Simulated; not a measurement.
# In2GaAs3: a trial structure relaxed

Where does this trial cell of In2GaAs3 go when cell and atoms are let free?

Computed with an electronic-structure code (DFT PBE, scalar-relativistic, plane waves, PAW, unless a step's input says otherwise).

### 1 The starting structure

It takes space group P-6m2 (No. 187, hexagonal). The conventional cell has a = 5.334 Å, b = 5.334 Å, c = 6.686 Å, α = 90.00°, β = 90.00°, γ = 120.00°. In (site symmetry 3m) is surrounded by 1 Ga at 2.20 Å and 1 In at 2.28 Å. Around Ga (site symmetry -6m2) lie 2 In at 2.20 Å. Around As (site symmetry 3m) lie 1 As at 2.34 Å. As (site symmetry -6m2) has 6 In at 3.28 Å and 6 As at 3.29 Å as nearest neighbours.

Structure file:

```
In Ga As
1.0
     5.33422    0.00000    0.00000
    -2.66711    4.61957    0.00000
     0.00000    0.00000    6.68566
In Ga As
2 1 3
Direct
  0.00000 0.00000 0.32968
  0.00000 0.00000 0.67032
  0.00000 0.00000 0.00000
  0.66667 0.33333 0.67480
  0.66667 0.33333 0.32520
  0.33333 0.66667 0.50000
```

Recipe of the guess: random cell by space group and Wyckoff sites (P-6m2, No. 187). Its size is a rough estimate.

### 2 A first look at the guess

input.yaml reads:

```yaml
crystal:
  lattice:
    - [5.33422039, 0.0, 0.0]
    - [-2.66711019, 4.61957036, 0.0]
    - [0.0, 0.0, 6.68566198]
  atoms:
    - { symbol: In, position: [0.0, 0.0, 0.32968261] }
    - { symbol: In, position: [0.0, 0.0, 0.67031739] }
    - { symbol: Ga, position: [0.0, 0.0, 0.0] }
    - { symbol: As, position: [0.66666667, 0.33333333, 0.67479887] }
    - { symbol: As, position: [0.66666667, 0.33333333, 0.32520113] }
    - { symbol: As, position: [0.33333333, 0.66666667, 0.5] }
basis:
  ecutwfc: 420
kpoints:
  mp_grid: { grid: [6, 6, 4] }
hamiltonian:
  xc: pbe
scf:
  occupations: { method: gaussian, width: 0.1 }
  lower_state_search: "off"
output:
  forces: true
  stress: true
  eigenvalues: true
```

Command:

```console
$ dft run input.yaml --threads 1 --pin off --max-ram 2560MiB --backend cpu --events-out ev --progress --plain --runs-dir out
```

Further runs follow: coarse relaxation; relaxation on the finer mesh.

Q: Predict the outcome of this session. Wanted: conventional cell; volume; energy over the elements; gap on the mesh.

As calculated:

| quantity | value |
| --- | --- |
| symmetry at the end (tolerance 0.05 Å) | space group P-6m2 (No. 187) |
| conventional cell | a = 4.887 Å, b = 4.887 Å, c = 8.764 Å, α = 90.00°, β = 90.00°, γ = 120.00° |
| volume | 30.21 Å³/atom |
| energy over the elements | +0.34 eV/atom |
| gap on the mesh | none (metal) |

In words: The space group P-6m2 (No. 187) is kept, and the volume per atom grows by 10.0 % from the first guess. With a positive formation energy it can't be a ground state. No finished test with a distortion of lower symmetry is shown, so the end may be a saddle point.

Wall-clock times with 6 atoms in the input, where recorded: PBE single point, 7.8 s; PBE cell relaxation (2 runs), 2.1 to 2.2 min each. They ran on one thread of Intel Xeon 6975P-C (Granite Rapids). This isn't a like-for-like benchmark. The hosts were shared, so the times are rough. The program was a development build.
